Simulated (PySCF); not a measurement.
# Ge₂H₇PSe: core binding energies at several levels of theory

Aim: compute the core binding energies of Ge₂H₇PSe (`[PH2][GeH2][Se][GeH3]`) at several levels, and see how far they spread and what each costs.

The runs use PySCF 2.14.0, with density-fitted response routines of our own; the level of theory stands in each step. All values are computed, except where a source is named. Atoms are numbered from 0 throughout.

### Step 1. The molecule as given

11 atoms, charge 0, multiplicity 1; geometry from: GFN2-xTB. The atoms were then displaced at random by about 0.01 Å, so the start is not that level's minimum.

Bonds of the start (Å): P0–Ge1 2.30, Ge1–Se2 2.39, Se2–Ge3 2.28, P0–H4 1.42, P0–H5 1.39, Ge1–H6 1.52, Ge1–H7 1.52, Ge3–H8 1.54, Ge3–H9 1.50, Ge3–H10 1.49.

### Step 2. Geometry optimisation at PBE0-D3(BJ)/def2-SVP

The job: settings as JSON, then the geometry in Å.

```
{"job": {"xc": "PBE0", "basis": "def2-SVP", "d3": "d3bj", "grid": 1, "shake": 0.01, "kind": "geom"}, "charge": 0, "multiplicity": 1}
P      2.282560     1.005260    -0.611310
Ge     1.244270    -0.957940    -0.012280
Se    -0.537890    -0.860120     1.573300
Ge    -2.026720     0.146030     0.173230
H      1.039060     1.656640    -0.842470
H      2.317630     1.472420     0.699550
H      0.724800    -1.690720    -1.232660
H      2.258810    -1.916070     0.601530
H     -3.412780     0.017610     0.826290
H     -2.072550    -0.505730    -1.171480
H     -1.779070     1.606790    -0.019380
```

The run is started by

```sh
$ OMP_NUM_THREADS=1 python probes_run.py task.json out
```

One launch serves the whole session: the jobs run in the order shown.

Standard output:

```text
step   0  E = -6899.30865301  max force = 0.021774
step   1  E = -6899.31377139  max force = 0.006180
step   2  E = -6899.31435510  max force = 0.001145
step   3  E = -6899.31441506  max force = 0.000843
step   4  E = -6899.31433980  max force = 0.001847
step   5  E = -6899.31445456  max force = 0.000696
step   6  E = -6899.31446349  max force = 0.000364
optimisation converged
```

It took 1.9 min on 1 thread of Intel Xeon Platinum 8259CL at 2.50GHz, shared host; peak memory 0.73 GiB.

Along the way: (the energy doesn't fall at every step)

```csv
step,energy from step 0 (eV),largest force component (eV/Å)
0,0.0000,1.1197
1,-0.1393,0.3178
2,-0.1552,0.0589
3,-0.1568,0.0433
4,-0.1547,0.0950
5,-0.1579,0.0358
6,-0.1581,0.0187
```

Close pairs (by a distance rule), those that changed most:

```csv
bond,before (Å),after (Å),change (Å)
Se2–Ge3,2.278,2.355,+0.077
Ge3–H10,1.494,1.539,+0.045
Ge3–H9,1.495,1.540,+0.045
P0–H5,1.392,1.428,+0.036
Ge1–H6,1.515,1.542,+0.026
Ge1–Se2,2.387,2.363,-0.024
P0–Ge1,2.300,2.324,+0.024
Ge1–H7,1.524,1.539,+0.014
```

The end geometry stands in the next job.

```csv
at the end point,value
point group (found at 0.08 Å tolerance),C1
"rotational constants (GHz, main isotopes)","1.678, 0.756, 0.578"
dipole moment (D),0.98
```

### Step 3. Core-electron binding energies: SCAN, X2C

The job: settings as JSON, then the geometry in Å.

```
{"job": {"kind": "xps"}, "charge": 0, "multiplicity": 1}
P      2.048680     1.073546    -0.659100
Ge     1.300287    -1.040404    -0.050100
Se    -0.445615    -1.072368     1.542262
Ge    -1.969369     0.173401     0.248730
H      0.745369     1.543163    -1.008077
H      1.973727     1.583685     0.672596
H      0.841211    -1.767765    -1.329374
H      2.456117    -1.805120     0.618149
H     -3.346287    -0.027854     0.899082
H     -1.964951    -0.351451    -1.198989
H     -1.596578     1.666762     0.253024
```

With the program's defaults for keys left out, this is: delta-SCF UKS SCAN, pcX-2 on the ionised atom, pcseg-1 elsewhere, spin-free X2C.

Standard output:

```text
ground state, core basis on atom 0 (P), 176 functions
  cycle   1  E = -6957.80291615  |g| = 3.43e-01
  cycle   2  E = -6957.74674581  |g| = 5.10e-01
  cycle   3  E = -6957.83562572  |g| = 7.79e-02
  cycle   4  E = -6957.83769118  |g| = 3.57e-02
  cycle   5  E = -6957.83809509  |g| = 7.03e-03
  cycle   6  E = -6957.83810626  |g| = 2.75e-03
  cycle   7  E = -6957.83810974  |g| = 8.32e-04
  cycle   8  E = -6957.83810969  |g| = 2.29e-04
  E(ground) = -6958.09937051 Eh
hole in P 1s of atom 0
  cycle   1  E = -6877.66810906  |g| = 4.72e+00
  cycle   2  E = -6874.96222499  |g| = 2.83e+00
  cycle   3  E = -6866.25099052  |g| = 2.88e+00
  cycle   4  E = -6878.77711339  |g| = 2.95e-01
  cycle   5  E = -6878.75974973  |g| = 3.24e-01
  cycle   6  E = -6878.82876092  |g| = 5.67e-02
  cycle   7  E = -6878.83051789  |g| = 2.85e-02
  cycle   8  E = -6878.83103864  |g| = 6.09e-03
  cycle   9  E = -6878.83105862  |g| = 2.20e-03
  cycle  10  E = -6878.83106325  |g| = 7.29e-04
  cycle  11  E = -6878.83106443  |g| = 2.06e-04
  E(ion) = -6879.09359238 Eh   <S^2> = 0.7521   hole on atom = 1.000   binding energy = 2149.857 eV
hole in P 2p of atom 0
  cycle   1  E = -6952.40587687  |g| = 1.39e+00
  cycle   2  E = -6949.88771331  |g| = 2.00e+00
  cycle   3  E = -6952.10937528  |g| = 9.06e-01
  cycle   4  E = -6952.79602747  |g| = 1.40e-01
  cycle   5  E = -6952.79857436  |g| = 1.13e-01
  cycle   6  E = -6952.80782416  |g| = 3.32e-02
  cycle   7  E = -6952.80851245  |g| = 1.27e-02
  cycle   8  E = -6952.80861779  |g| = 4.31e-03
  cycle   9  E = -6952.80863395  |g| = 1.80e-03
  cycle  10  E = -6952.80863945  |g| = 6.31e-04
  cycle  11  E = -6952.80863805  |g| = 2.87e-04
  E(ion) = -6953.08069548 Eh   <S^2> = 0.7539   hole on atom = 1.002   binding energy = 136.565 eV
  2p3/2 = 136.331 eV   2p1/2 = 137.221 eV
```

Run time: 15 s. Hardware: 1 thread of Intel Xeon Platinum 8259CL at 2.50GHz, shared host; peak memory 0.43 GiB.

The holes in one table. −ε is the ground-state orbital energy:

```csv
hole,stands for,environment,ΔSCF (eV; 2p as the shell's mean),−ε (eV),⟨S²⟩
P1s on P0,P0,"phosphorus bonded to Ge, 2 H",2149.86,2093.0,0.752
P2p on P0,P0,"phosphorus bonded to Ge, 2 H",136.63,126.0,0.754
```

With the spin-orbit splitting: P0 2p3/2 136.33, 2p1/2 137.22 eV. The table gives each 2p level as the mean over the whole 2p shell (two parts 2p3/2, one part 2p1/2), which differs a little from the single hole in the log.

### Step 4. Core-electron binding energies: B3LYP, X2C

Settings changed since step 3:

```diff
@@ -1,2 +1,2 @@
-{"job": {"kind": "xps"}, "charge": 0, "multiplicity": 1}
+{"job": {"kind": "xps", "xc": "B3LYP"}, "charge": 0, "multiplicity": 1}
 P      2.048680     1.073546    -0.659100
```

With the program's defaults for keys left out, this is: delta-SCF UKS B3LYP, pcX-2 on the ionised atom, pcseg-1 elsewhere, spin-free X2C.

Standard output:

```text
ground state, core basis on atom 0 (P), 176 functions
  cycle   1  E = -6957.88246488  |g| = 3.08e-01
  cycle   2  E = -6957.85435450  |g| = 4.11e-01
  cycle   3  E = -6957.91369029  |g| = 4.08e-02
  cycle   4  E = -6957.91423649  |g| = 1.95e-02
  cycle   5  E = -6957.91435535  |g| = 3.23e-03
  cycle   6  E = -6957.91435419  |g| = 1.10e-03
  cycle   7  E = -6957.91435652  |g| = 2.21e-04
  E(ground) = -6957.92413380 Eh
hole in P 1s of atom 0
  cycle   1  E = -6877.81624923  |g| = 4.76e+00
  cycle   2  E = -6876.04112475  |g| = 2.62e+00
  cycle   3  E = -6869.93653101  |g| = 2.42e+00
  cycle   4  E = -6878.91038843  |g| = 2.66e-01
  cycle   5  E = -6878.95200227  |g| = 1.83e-01
  cycle   6  E = -6878.97173421  |g| = 4.43e-02
  cycle   7  E = -6878.97277314  |g| = 2.26e-02
  cycle   8  E = -6878.97311245  |g| = 4.04e-03
  cycle   9  E = -6878.97312679  |g| = 1.03e-03
  cycle  10  E = -6878.97312660  |g| = 4.13e-04
  E(ion) = -6878.98292322 Eh   <S^2> = 0.7519   hole on atom = 1.000   binding energy = 2148.100 eV
hole in P 2p of atom 0
  cycle   1  E = -6952.50854388  |g| = 1.37e+00
  cycle   2  E = -6950.66390956  |g| = 1.76e+00
  cycle   3  E = -6952.40642261  |g| = 7.64e-01
  cycle   4  E = -6952.89289543  |g| = 1.01e-01
  cycle   5  E = -6952.89973820  |g| = 6.59e-02
  cycle   6  E = -6952.90262510  |g| = 1.73e-02
  cycle   7  E = -6952.90283516  |g| = 4.63e-03
  cycle   8  E = -6952.90285179  |g| = 1.17e-03
  cycle   9  E = -6952.90285108  |g| = 3.99e-04
  E(ion) = -6952.91260023 Eh   <S^2> = 0.7526   hole on atom = 1.002   binding energy = 136.371 eV
  2p3/2 = 136.136 eV   2p1/2 = 137.020 eV
```

Wall time 31 s (1 thread of Intel Xeon Platinum 8259CL at 2.50GHz, shared host); peak memory 0.57 GiB.

The holes in one table. −ε is the ground-state orbital energy:

```csv
hole,stands for,environment,ΔSCF (eV; 2p as the shell's mean),−ε (eV),⟨S²⟩
P1s on P0,P0,"phosphorus bonded to Ge, 2 H",2148.10,2102.5,0.752
P2p on P0,P0,"phosphorus bonded to Ge, 2 H",136.43,128.2,0.753
```

With the spin-orbit splitting: P0 2p3/2 136.14, 2p1/2 137.02 eV. The table gives each 2p level as the mean over the whole 2p shell (two parts 2p3/2, one part 2p1/2), which differs a little from the single hole in the log.

### Step 5. Core-electron binding energies: PBE0, X2C

Settings changed since step 4:

```diff
@@ -1,2 +1,2 @@
-{"job": {"kind": "xps", "xc": "B3LYP"}, "charge": 0, "multiplicity": 1}
+{"job": {"kind": "xps", "xc": "PBE0"}, "charge": 0, "multiplicity": 1}
 P      2.048680     1.073546    -0.659100
```

Method: delta-SCF UKS PBE0, pcX-2 on the ionised atom, pcseg-1 elsewhere, spin-free X2C.

Standard output:

```text
ground state, core basis on atom 0 (P), 176 functions
  cycle   1  E = -6956.77524956  |g| = 2.87e-01
  cycle   2  E = -6956.76006299  |g| = 3.49e-01
  cycle   3  E = -6956.80283650  |g| = 3.36e-02
  cycle   4  E = -6956.80319460  |g| = 1.54e-02
  cycle   5  E = -6956.80327094  |g| = 2.68e-03
  cycle   6  E = -6956.80327270  |g| = 7.38e-04
  cycle   7  E = -6956.80327335  |g| = 1.86e-04
  E(ground) = -6956.81086386 Eh
hole in P 1s of atom 0
  cycle   1  E = -6876.73115029  |g| = 4.76e+00
  cycle   2  E = -6875.32411692  |g| = 2.43e+00
  cycle   3  E = -6869.54743365  |g| = 2.34e+00
  cycle   4  E = -6877.84781397  |g| = 2.21e-01
  cycle   5  E = -6877.86894752  |g| = 1.71e-01
  cycle   6  E = -6877.88688006  |g| = 3.44e-02
  cycle   7  E = -6877.88747274  |g| = 1.69e-02
  cycle   8  E = -6877.88768076  |g| = 2.79e-03
  cycle   9  E = -6877.88768436  |g| = 7.64e-04
  cycle  10  E = -6877.88768714  |g| = 3.00e-04
  E(ion) = -6877.89530110 Eh   <S^2> = 0.7520   hole on atom = 1.000   binding energy = 2147.402 eV
hole in P 2p of atom 0
  cycle   1  E = -6951.40633785  |g| = 1.37e+00
  cycle   2  E = -6949.91497182  |g| = 1.63e+00
  cycle   3  E = -6951.40446509  |g| = 6.81e-01
  cycle   4  E = -6951.79252349  |g| = 8.91e-02
  cycle   5  E = -6951.79777060  |g| = 5.53e-02
  cycle   6  E = -6951.79975578  |g| = 1.49e-02
  cycle   7  E = -6951.79991224  |g| = 3.78e-03
  cycle   8  E = -6951.79992412  |g| = 1.05e-03
  cycle   9  E = -6951.79992418  |g| = 2.86e-04
  E(ion) = -6951.80749200 Eh   <S^2> = 0.7530   hole on atom = 1.002   binding energy = 136.149 eV
  2p3/2 = 135.912 eV   2p1/2 = 136.794 eV
```

Run time: 29 s. Hardware: 1 thread of Intel Xeon Platinum 8259CL at 2.50GHz, shared host; peak memory 0.64 GiB.

The holes in one table. −ε is the ground-state orbital energy:

```csv
hole,stands for,environment,ΔSCF (eV; 2p as the shell's mean),−ε (eV),⟨S²⟩
P1s on P0,P0,"phosphorus bonded to Ge, 2 H",2147.40,2106.7,0.752
P2p on P0,P0,"phosphorus bonded to Ge, 2 H",136.21,129.2,0.753
```

With the spin-orbit splitting: P0 2p3/2 135.91, 2p1/2 136.79 eV. The table gives each 2p level as the mean over the whole 2p shell (two parts 2p3/2, one part 2p1/2), which differs a little from the single hole in the log.

### Step 6. Core holes by ΔSCF: PBE, X2C

Settings changed since step 5:

```diff
@@ -1,2 +1,2 @@
-{"job": {"kind": "xps", "xc": "PBE0"}, "charge": 0, "multiplicity": 1}
+{"job": {"kind": "xps", "xc": "PBE"}, "charge": 0, "multiplicity": 1}
 P      2.048680     1.073546    -0.659100
```

With the program's defaults for keys left out, this is: delta-SCF UKS PBE, pcX-2 on the ionised atom, pcseg-1 elsewhere, spin-free X2C.

Standard output:

```text
ground state, core basis on atom 0 (P), 176 functions
  cycle   1  E = -6956.57847527  |g| = 3.30e-01
  cycle   2  E = -6956.51571474  |g| = 5.15e-01
  cycle   3  E = -6956.60916098  |g| = 8.98e-02
  cycle   4  E = -6956.61208031  |g| = 3.78e-02
  cycle   5  E = -6956.61254684  |g| = 6.95e-03
  cycle   6  E = -6956.61256212  |g| = 3.35e-03
  cycle   7  E = -6956.61256534  |g| = 6.58e-04
  cycle   8  E = -6956.61256450  |g| = 1.41e-04
  E(ground) = -6956.62314432 Eh
hole in P 1s of atom 0
  cycle   1  E = -6876.57903095  |g| = 4.79e+00
  cycle   2  E = -6872.73144984  |g| = 3.21e+00
  cycle   3  E = -6860.00769039  |g| = 3.10e+00
  cycle   4  E = -6877.62071724  |g| = 3.84e-01
  cycle   5  E = -6877.59753175  |g| = 4.48e-01
  cycle   6  E = -6877.74082814  |g| = 6.80e-02
  cycle   7  E = -6877.74330209  |g| = 3.76e-02
  cycle   8  E = -6877.74436721  |g| = 7.35e-03
  cycle   9  E = -6877.74440451  |g| = 1.65e-03
  cycle  10  E = -6877.74440735  |g| = 6.76e-04
  cycle  11  E = -6877.74440734  |g| = 2.63e-04
  E(ion) = -6877.75501610 Eh   <S^2> = 0.7515   hole on atom = 1.000   binding energy = 2146.111 eV
hole in P 2p of atom 0
  cycle   1  E = -6951.22754127  |g| = 1.38e+00
  cycle   2  E = -6947.93485252  |g| = 2.28e+00
  cycle   3  E = -6950.91085928  |g| = 9.03e-01
  cycle   4  E = -6951.59767369  |g| = 2.10e-01
  cycle   5  E = -6951.60881356  |g| = 1.35e-01
  cycle   6  E = -6951.62319732  |g| = 3.34e-02
  cycle   7  E = -6951.62397871  |g| = 1.02e-02
  cycle   8  E = -6951.62404713  |g| = 3.88e-03
  cycle   9  E = -6951.62405592  |g| = 1.28e-03
  cycle  10  E = -6951.62405883  |g| = 3.55e-04
  E(ion) = -6951.63460718 Eh   <S^2> = 0.7518   hole on atom = 1.002   binding energy = 135.745 eV
  2p3/2 = 135.516 eV   2p1/2 = 136.407 eV
```

It took 11 s on 1 thread of Intel Xeon Platinum 8259CL at 2.50GHz, shared host; peak memory 0.42 GiB.

Binding energies by hole, beside the orbital energy of the ground state; the difference holds orbital relaxation and, for a density functional, its self-interaction error:

```csv
hole,stands for,environment,ΔSCF (eV; 2p as the shell's mean),−ε (eV),⟨S²⟩
P1s on P0,P0,"phosphorus bonded to Ge, 2 H",2146.11,2081.7,0.751
P2p on P0,P0,"phosphorus bonded to Ge, 2 H",135.81,123.1,0.752
```

With the spin-orbit splitting: P0 2p3/2 135.52, 2p1/2 136.41 eV. The table gives each 2p level as the mean over the whole 2p shell (two parts 2p3/2, one part 2p1/2), which differs a little from the single hole in the log.

(Part 1 of 2 ends here.)
